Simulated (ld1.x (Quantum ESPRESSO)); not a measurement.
# Nickel: generating and testing a PAW potential

Do these settings give a usable potential? It is generated, then checked for transferability, scattering, ghosts and hardness.

Program: ld1.x (Quantum ESPRESSO) 7.5. Reference atom: PBEsol, scalar-relativistic, spherical and spin-unpolarised. All values are calculated.

### 1 Settings

Typed settings, in words:

* element: nickel (Ni, Z = 28)
* type: PAW
* frozen core: [Ne]
* valence charge: 18
* reference configuration: 3s2 3p6 3d8 4s2 4p0
* partial waves: 3s (bound): rcut 1.00, rcutus 1.10 bohr; 4s (bound): rcut 1.00, rcutus 1.10 bohr; 3p (bound): rcut 1.25, rcutus 1.40 bohr; 4p (bound, empty): rcut 1.25, rcutus 1.40 bohr; 3d (bound): rcut 0.95, rcutus 1.05 bohr; 3d channel at 0.15 Ry: rcut 0.95, rcutus 1.05 bohr
* local potential: all-electron potential smoothed inside 0.85 bohr (lloc = -1)
* core correction: Bessel-smoothed model core, default radius (core density twice the valence density)
* augmentation charge: PSQ, inside the norm-conserving radii

An earlier all-electron run gives the scale for the radii.

All-electron outer shells of the reference configuration (PBEsol, scalar-relativistic, ld1.x):

```
shell  level (eV)  outermost node (bohr)  outermost maximum (bohr)
   2s     -980.86                   0.07                      0.21
   2p     -844.17                      –                      0.16
   3s     -110.78                   0.30                      0.64
   3p      -71.25                   0.27                      0.65
   3d       -8.90                      –                      0.63
   4s       -5.66                   0.92                      2.24
   4p       -1.19                   1.00                      3.14
```

### 2 Generation

Ni.in

```
 &input
   title='Ni', zed=28., rel=1, dft='PBESOL', iswitch=3,
   config='[Ar] 3d8 4s2 4p0',
   nld=3, rlderiv=1.55, eminld=-10.0, emaxld=5.0, deld=0.04
 /
 &inputp
   pseudotype=3, lpaw=.true., tm=.true., lloc=-1, rcloc=0.85,
   nlcc=.true., new_core_ps=.true.,
   which_augfun='PSQ', rmatch_augfun_nc=.true.,
   file_pseudopw='Ni.UPF', file_wfcaegen='ae.wfc', file_wfcncgen='nc.wfc', file_beta='beta', file_chi='chi', file_wfcusgen='us.wfc'
 /
6
3S  1  0   2.00   0.00  1.00  1.10  0.0
4S  2  0   2.00   0.00  1.00  1.10  0.0
3P  2  1   6.00   0.00  1.25  1.40  0.0
4P  3  1   0.00   0.00  1.25  1.40  0.0
3D  3  2   8.00   0.00  0.95  1.05  0.0
3D  3  2   0.00   0.15  0.95  1.05  0.0
 &test
   configts(1)='3s2 3p6 3d8 4s2 4p0'
 /
```

Started as:

```
$ ld1.x < Ni.in > Ni.out
```

What the program wrote to Ni.out (without the banner and most projector matrices):

```text
     Program LD1 v.7.5
     --------------------------- All-electron run ----------------------------

     Ni
     scalar relativistic calculation

     atomic number is 28.00
     dft =PBESOL   lsd =0 sic =0 latt =0  beta=0.20 tr2=1.0E-14
     Exchange-correlation= PBESOL
                           (   1   4  10   8   0   0   0)
     mesh =1195 r(mesh) =  98.77016 a.u. xmin = -7.00 dx = 0.01250
     1 Ry =  13.60569312 eV, c = 137.03599908

     n l     nl                  e(Ry)          e(Ha)          e(eV)
     1 0     1S 1( 2.00)      -603.0081      -301.5041     -8204.3437
     2 0     2S 1( 2.00)       -72.0919       -36.0459      -980.8602
     2 1     2P 1( 6.00)       -62.0452       -31.0226      -844.1684
     3 0     3S 1( 2.00)        -8.1420        -4.0710      -110.7772
     3 1     3P 1( 6.00)        -5.2371        -2.6186       -71.2545
     3 2     3D 1( 8.00)        -0.6542        -0.3271        -8.9004
     4 0     4S 1( 2.00)        -0.4162        -0.2081        -5.6621
     4 1     4P 1( 0.00)        -0.0876        -0.0438        -1.1922

     final scf error:  5.1E-15 reached in  39 iterations

     Etot =   -3038.473244 Ry,   -1519.236622 Ha,  -41340.534517 eV

     Ekin =    3080.334450 Ry,    1540.167225 Ha,   41910.085242 eV
     Encl =   -7295.645835 Ry,   -3647.822917 Ha,  -99262.318363 eV
     Eh   =    1300.641018 Ry,     650.320509 Ha,   17696.122551 eV
     Exc  =    -123.802877 Ry,     -61.901438 Ha,   -1684.423945 eV

     normalization and overlap integrals

     s(1S/1S) =  1.000000  <r> =   0.0541  <r2> =    0.0039  r(max) =   0.0353
     s(2S/2S) =  1.000000  <r> =   0.2451  <r2> =    0.0709  r(max) =   0.2055
     s(2P/2P) =  1.000000  <r> =   0.2154  <r2> =    0.0570  r(max) =   0.1641
     s(3S/3S) =  1.000000  <r> =   0.7406  <r2> =    0.6339  r(max) =   0.6410
     s(3P/3P) =  1.000000  <r> =   0.7790  <r2> =    0.7171  r(max) =   0.6491
     s(3D/3D) =  1.000000  <r> =   1.0113  <r2> =    1.3894  r(max) =   0.6252
     s(4S/4S) =  1.000000  <r> =   2.7945  <r2> =    9.1358  r(max) =   2.2374
     s(4P/4P) =  1.000000  <r> =   4.3319  <r2> =   22.9842  r(max) =   3.1355

     ------------------------ End of All-electron run ------------------------

     --------------------- Generating PAW atomic setup --------------------

      Generating local potential from pseudized AE potential:
      Matching radius rcloc =   0.8500

      Local pseudo, rcloc= 0.855 Estimated cut-off energy=    33.93 Ry

      Computing core charge for nlcc:

       r > 0.35 : true rho core
      Core charge pseudized with two Bessel functions
      Integrated core pseudo-charge :   7.37
      Wfc-us  3S rcutus= 1.097  Estimated cut-off energy=    43.72 Ry
      Wfc-us  4S rcutus= 1.097  Estimated cut-off energy=    85.57 Ry
      Wfc-us  3P rcutus= 1.409  Estimated cut-off energy=    43.03 Ry
      Wfc-us  4P rcutus= 1.409  Estimated cut-off energy=    81.37 Ry
      Wfc-us  3D rcutus= 1.044  Estimated cut-off energy=   104.97 Ry
      Wfc-us  3D rcutus= 1.044  Estimated cut-off energy=   108.87 Ry

     Required augmentation: PSQ   radius:    1.400000

     Q pseudized with Bessel functions
     Expected ecutrho=     447.4168 due to l1=  2   l2=  2

     Estimated PAW energy = -426.014900 Ryd

     The PAW screened D coefficients
    17.53670     5.50707     0.00000     0.00000     0.00000     0.00000
     5.50707     1.65247     0.00000     0.00000     0.00000     0.00000
     0.00000     0.00000    -1.94230     1.03684     0.00000     0.00000
     0.00000     0.00000     1.03684     0.35484     0.00000     0.00000
     0.00000     0.00000     0.00000     0.00000    -1.64278    -1.02812
     0.00000     0.00000     0.00000     0.00000    -1.02812    -0.63857

     The PAW descreened D coefficients (US)
     3.90796     0.41130     0.00000     0.00000     0.00000     0.00000
     0.41130    -0.06058     0.00000     0.00000     0.00000     0.00000
     0.00000     0.00000     8.79513    -0.14527     0.00000     0.00000
     0.00000     0.00000    -0.14527    -1.69051     0.00000     0.00000
     0.00000     0.00000     0.00000     0.00000     5.78999     3.93351
     0.00000     0.00000     0.00000     0.00000     3.93351     2.66286

     ------------------- End of pseudopotential generation -------------------

     [... the all-electron block is printed once more ...]


     Computing logarithmic derivative in   1.54738
     Computing logarithmic derivative in   1.54738
     Computing the partial wave expansion
     R is outside the sphere for l=    0 j= 0.00
     R is outside the sphere for l=    0 j= 0.00
     R is outside the sphere for l=    1 j= 0.00
     R is outside the sphere for l=    1 j= 0.00
     R is outside the sphere for l=    2 j= 0.00
     R is outside the sphere for l=    2 j= 0.00

     ---------------------- Testing the pseudopotential ----------------------

     Ni
     scalar relativistic calculation

     atomic number is 28.00   valence charge is 18.00
     dft = SLA  PW   PSX  PSC   lsd =0 sic =0 latt =0  beta=0.20 tr2=1.0E-14
     mesh =1195 r(mesh) =  98.77016 xmin = -7.00 dx = 0.01250

     n l     nl             e AE (Ry)        e PS (Ry)    De AE-PS (Ry)
     1 0     3S   1( 2.00)       -8.14198       -8.14193       -0.00005
     2 1     3P   1( 6.00)       -5.23711       -5.23707       -0.00004
     3 2     3D   1( 8.00)       -0.65417       -0.65415       -0.00002
     2 0     4S   1( 2.00)       -0.41616       -0.41614       -0.00001
     3 1     4P   1( 0.00)       -0.08762       -0.08762       -0.00000

     eps = 2.4E-15  iter =  8

     Etot =   -3038.473244 Ry,   -1519.236622 Ha,  -41340.534517 eV
     Etotps =  -426.014912 Ry,    -213.007456 Ha,   -5796.228160 eV

     Ekin =     380.518776 Ry,     190.259388 Ha,    5177.221701 eV
     Encl =    -979.092900 Ry,    -489.546450 Ha,  -13321.237536 eV
     Ehrt =     296.362251 Ry,     148.181125 Ha,    4032.213834 eV
     Ecxc =    -123.803039 Ry,     -61.901520 Ha,   -1684.426158 eV
     (Ecc =     -41.036022 Ry,     -20.518011 Ha,    -558.323525 eV)

     ---------------------- End of pseudopotential test ----------------------
```

Run time: 1.6 s. Hardware: 1 thread of Neoverse-V1, shared host. (Generation and the later configuration tests together.)

Partial waves on a coarse radial grid (AE all-electron, PS pseudo):

```tsv
r (bohr)	4s AE	4s PS
0.070	-0.0002	-0.1171
0.140	0.1562	-0.2245
0.210	0.1385	-0.3136
0.280	0.0235	-0.3782
0.350	-0.1055	-0.4146
0.420	-0.2053	-0.4225
0.490	-0.2617	-0.4040
0.560	-0.2763	-0.3634
0.630	-0.2570	-0.3061
0.700	-0.2129	-0.2377
0.770	-0.1527	-0.1631
0.840	-0.0830	-0.0862
0.910	-0.0092	-0.0096
0.980	0.0650	0.0652
1.050	0.1372	0.1372
1.120	0.2056	0.2056
1.190	0.2692	0.2692
1.260	0.3274	0.3274
1.330	0.3799	0.3799
1.400	0.4268	0.4268
1.470	0.4682	0.4682
1.540	0.5044	0.5044
1.610	0.5355	0.5355
1.680	0.5621	0.5621
1.750	0.5843	0.5843
1.820	0.6026	0.6026
```

### 3 Transferability test

Ni.test.in

```
 &input
   title='Ni', zed=28., rel=1, dft='PBESOL', iswitch=2,
   config='[Ar] 3d8 4s2 4p0'
 /
 &test
   file_pseudo='Ni.UPF', nconf=8,
   configts(1)='3s2 3p6 3d8 4s2 4p0',
   configts(2)='3s2 3p6 3d8 4s1 4p0',
   configts(3)='3s2 3p6 3d8 4s0 4p0',
   configts(4)='3s2 3p6 3d7 4s0 4p0',
   configts(5)='3s2 3p6 3d9 4s0 4p0',
   configts(6)='3s2 3p6 3d9 4s1 4p0',
   configts(7)='3s2 3p6 3d8 4s1.5 4p0',
   configts(8)='3s2 3p6 3d8.5 4s1.5 4p0'
 /
```

Started as:

```
$ ld1.x < Ni.test.in > Ni.test.out
```

Ni.test.out, the pseudopotential blocks:

```text
     ---------------------- Testing the pseudopotential ----------------------

     Ni
     scalar relativistic calculation

     atomic number is 28.00   valence charge is 18.00
     dft =SLA  PW   PSX  PSC   lsd =0 sic =0 latt =0  beta=0.20 tr2=1.0E-14
     mesh =1195 r(mesh) =  98.77016 xmin = -7.00 dx = 0.01250

     n l     nl             e AE (Ry)        e PS (Ry)    De AE-PS (Ry)
     1 0     3S   1( 2.00)       -8.14198       -8.14193       -0.00005
     2 1     3P   1( 6.00)       -5.23711       -5.23707       -0.00004
     3 2     3D   1( 8.00)       -0.65417       -0.65415       -0.00002
     2 0     4S   1( 2.00)       -0.41616       -0.41614       -0.00001
     3 1     4P   1( 0.00)       -0.08762       -0.08762       -0.00000

     eps = 2.3E-15  iter =  8

     Etot =   -3038.473244 Ry,   -1519.236622 Ha,  -41340.534517 eV
     Etotps =  -426.014912 Ry,    -213.007456 Ha,   -5796.228160 eV

     Ekin =     380.518776 Ry,     190.259388 Ha,    5177.221700 eV
     Encl =    -979.092900 Ry,    -489.546450 Ha,  -13321.237536 eV
     Ehrt =     296.362251 Ry,     148.181125 Ha,    4032.213834 eV
     Ecxc =    -123.803039 Ry,     -61.901520 Ha,   -1684.426158 eV
     (Ecc =     -41.036022 Ry,     -20.518011 Ha,    -558.323525 eV)

     ---------------------- End of pseudopotential test ----------------------

     ---------------------- Testing the pseudopotential ----------------------

     Ni
     [...]
     n l     nl             e AE (Ry)        e PS (Ry)    De AE-PS (Ry)
     1 0     3S   1( 2.00)       -8.81180       -8.81493        0.00313
     2 1     3P   1( 6.00)       -5.90798       -5.91094        0.00296
     3 2     3D   1( 8.00)       -1.31961       -1.32159        0.00198
     2 0     4S   1( 1.00)       -0.96845       -0.96802       -0.00042
     3 1     4P   1( 0.00)       -0.55314       -0.55325        0.00011

     eps = 8.0E-15  iter = 10

     Etot =   -3037.787020 Ry,   -1518.893510 Ha,  -41331.197968 eV
     Etotps =  -425.328803 Ry,    -212.664401 Ha,   -5786.893165 eV
     dEtot_ae =       0.686224 Ry
     dEtot_ps =       0.686110 Ry,   Delta E=       0.000114 Ry

     [...]
     ---------------------- End of pseudopotential test ----------------------

     ---------------------- Testing the pseudopotential ----------------------

     Ni
     [...]
     n l     nl             e AE (Ry)        e PS (Ry)    De AE-PS (Ry)
     1 0     3S   1( 2.00)       -9.58546       -9.59342        0.00797  !
     2 1     3P   1( 6.00)       -6.68239       -6.68995        0.00757  !
     3 2     3D   1( 8.00)       -2.08291       -2.08816        0.00526  !
     2 0     4S   1( 0.00)       -1.57641       -1.57534       -0.00107
     3 1     4P   1( 0.00)       -1.08772       -1.08846        0.00073

     eps = 5.7E-16  iter = 15

     Etot =   -3036.518386 Ry,   -1518.259193 Ha,  -41313.937317 eV
     Etotps =  -424.060786 Ry,    -212.030393 Ha,   -5769.640917 eV
     dEtot_ae =       1.954858 Ry
     dEtot_ps =       1.954126 Ry,   Delta E=       0.000732 Ry

     [...]
     ---------------------- End of pseudopotential test ----------------------

     ---------------------- Testing the pseudopotential ----------------------

     Ni
     [...]
     n l     nl             e AE (Ry)        e PS (Ry)    De AE-PS (Ry)
     1 0     3S   1( 2.00)      -11.04312      -11.01965       -0.02347  !
     2 1     3P   1( 6.00)       -8.12347       -8.10137       -0.02210  !
     3 2     3D   1( 7.00)       -3.45662       -3.43813       -0.01849  !
     2 0     4S   1( 0.00)       -2.43992       -2.44056        0.00064
     3 1     4P   1( 0.00)       -1.84973       -1.85425        0.00452

     eps = 7.0E-15  iter = 18

     Etot =   -3033.766837 Ry,   -1516.883419 Ha,  -41276.500594 eV
     Etotps =  -421.313942 Ry,    -210.656971 Ha,   -5732.268202 eV
     dEtot_ae =       4.706407 Ry
     dEtot_ps =       4.700970 Ry,   Delta E=       0.005436 Ry

     [...]
     ---------------------- End of pseudopotential test ----------------------
```

4 tests gave no usable energy difference (3s2 3p6 3d9 4s0 4p0; 3s2 3p6 3d9 4s1 4p0; 3s2 3p6 3d8 4s1.5 4p0; 3s2 3p6 3d8.5 4s1.5 4p0); the test run stopped with "negative rho".

Excitation and ionisation energies from 3s2 3p6 3d8 4s2 4p0, with the error of the potential.

| valence configuration | charge | ΔE all-electron (eV) | error AE − PS (meV) |
| --- | --- | --- | --- |
| 3s2 3p6 3d8 4s1 4p0 | +1 | 9.337 | +1.6 |
| 3s2 3p6 3d8 4s0 4p0 | +2 | 26.597 | +10.0 |
| 3s2 3p6 3d7 4s0 4p0 | +3 | 64.034 | +74 |

### 4 Scattering by logarithmic derivatives

Taken from the files of the generation run. The phase is arctan(r·u′/u) with u = r·R, unwrapped, with energies in Ry. A pole is an energy at which the radial function vanishes at the test radius. The pseudo phase is shifted by a multiple of π to meet the all-electron one at the reference energy. Levels narrower than the energy grid can be missing from the poles. Left out: p, where the overlap operator is not positive , so their phases aren't trusted. The last column is the largest difference on the grid between −1 and +1 Ry.

```tsv
channel	radius (bohr)	reference (Ry)	poles AE	poles PS	window around the reference with phases within 0.05 rad (Ry)	largest difference near zero (rad)
s	1.55	-0.42	-7.82	-7.82	the whole range	0.000
d	1.55	-0.65	0.27	0.27	the whole range	0.000
```

Phases (rad) along the scan:

```tsv
E (Ry)	d AE	d PS	s AE	s PS
-10.00	1.368	1.368	1.276	1.276
-9.52	1.363	1.363	1.232	1.232
-9.04	1.357	1.357	1.131	1.131
-8.56	1.351	1.351	0.578	0.578
-8.08	1.345	1.345	-1.398	-1.398
-7.60	1.337	1.337	-1.635	-1.635
-7.12	1.329	1.329	-1.706	-1.706
-6.64	1.320	1.320	-1.745	-1.745
-6.16	1.310	1.310	-1.771	-1.771
-5.68	1.298	1.298	-1.793	-1.793
-5.20	1.284	1.284	-1.813	-1.813
-4.72	1.268	1.268	-1.832	-1.832
-4.24	1.248	1.248	-1.852	-1.852
-3.76	1.222	1.222	-1.873	-1.873
-3.28	1.188	1.188	-1.897	-1.897
-2.80	1.140	1.140	-1.924	-1.924
-2.32	1.064	1.064	-1.955	-1.955
-1.84	0.921	0.921	-1.992	-1.992
-1.36	0.564	0.564	-2.037	-2.037
-0.88	-0.462	-0.462	-2.094	-2.094
-0.40	-1.251	-1.251	-2.167	-2.167
0.08	-1.513	-1.513	-2.265	-2.265
0.56	-1.636	-1.636	-2.400	-2.400
1.04	-1.713	-1.713	-2.590	-2.590
1.52	-1.771	-1.772	-2.855	-2.854
2.00	-1.824	-1.824	-3.189	-3.188
2.48	-1.875	-1.876	-3.535	-3.535
2.96	-1.932	-1.933	-3.825	-3.824
3.44	-1.998	-2.000	-4.038	-4.037
3.92	-2.082	-2.084	-4.189	-4.188
4.40	-2.194	-2.198	-4.298	-4.296
4.88	-2.353	-2.359	-4.378	-4.377
```

### 5 Plane-wave convergence, by spherical Bessel functions

A separate test, outside the generator: the pseudo-atom's Hamiltonian at the reference potential is diagonalised in spherical Bessel functions j_l(qr) that vanish at 20 bohr, with q² up to the cutoff.

No cutoffs are read. The overlap operator is not positive in p (lowest eigenvalue -1.099), so the test is not defined there. The ghost test is not conclusive.

### 6 Results

| quantity | value |
| --- | --- |
| cutoffs | not determined |
| bound ghosts | not determined |
| largest test error (AE − PS) | +74 meV, for 3s2 3p6 3d7 4s0 4p0 (4 tests unsolved) |
| largest phase difference near zero energy, channels read | 0.000 rad |
| lowest eigenvalue of the overlap (Bessel basis) | -1.099 (p) |
| density cutoff estimated by the generator | 447 Ry |

**Reading.** The overlap operator is not positive definite in p, so a plane-wave run would break down once the basis is large enough. The worst unpolarised test, 3s2 3p6 3d7 4s0 4p0, is off by 74 meV on 64.0 eV; by total energies transferability rates as fair where solved. That test lies far up in energy; among those under 40 eV, nearer to bonding, the largest error is 10.0 meV. The test run broke off, so later configurations gave nothing; the verdict rests on few tests. No cutoffs are read. Ghosts could not be judged. Near zero energy the phases of the channels with partial waves that could be evaluated agree within 0.001 rad. All of this concerns the isolated atom, not yet a solid.
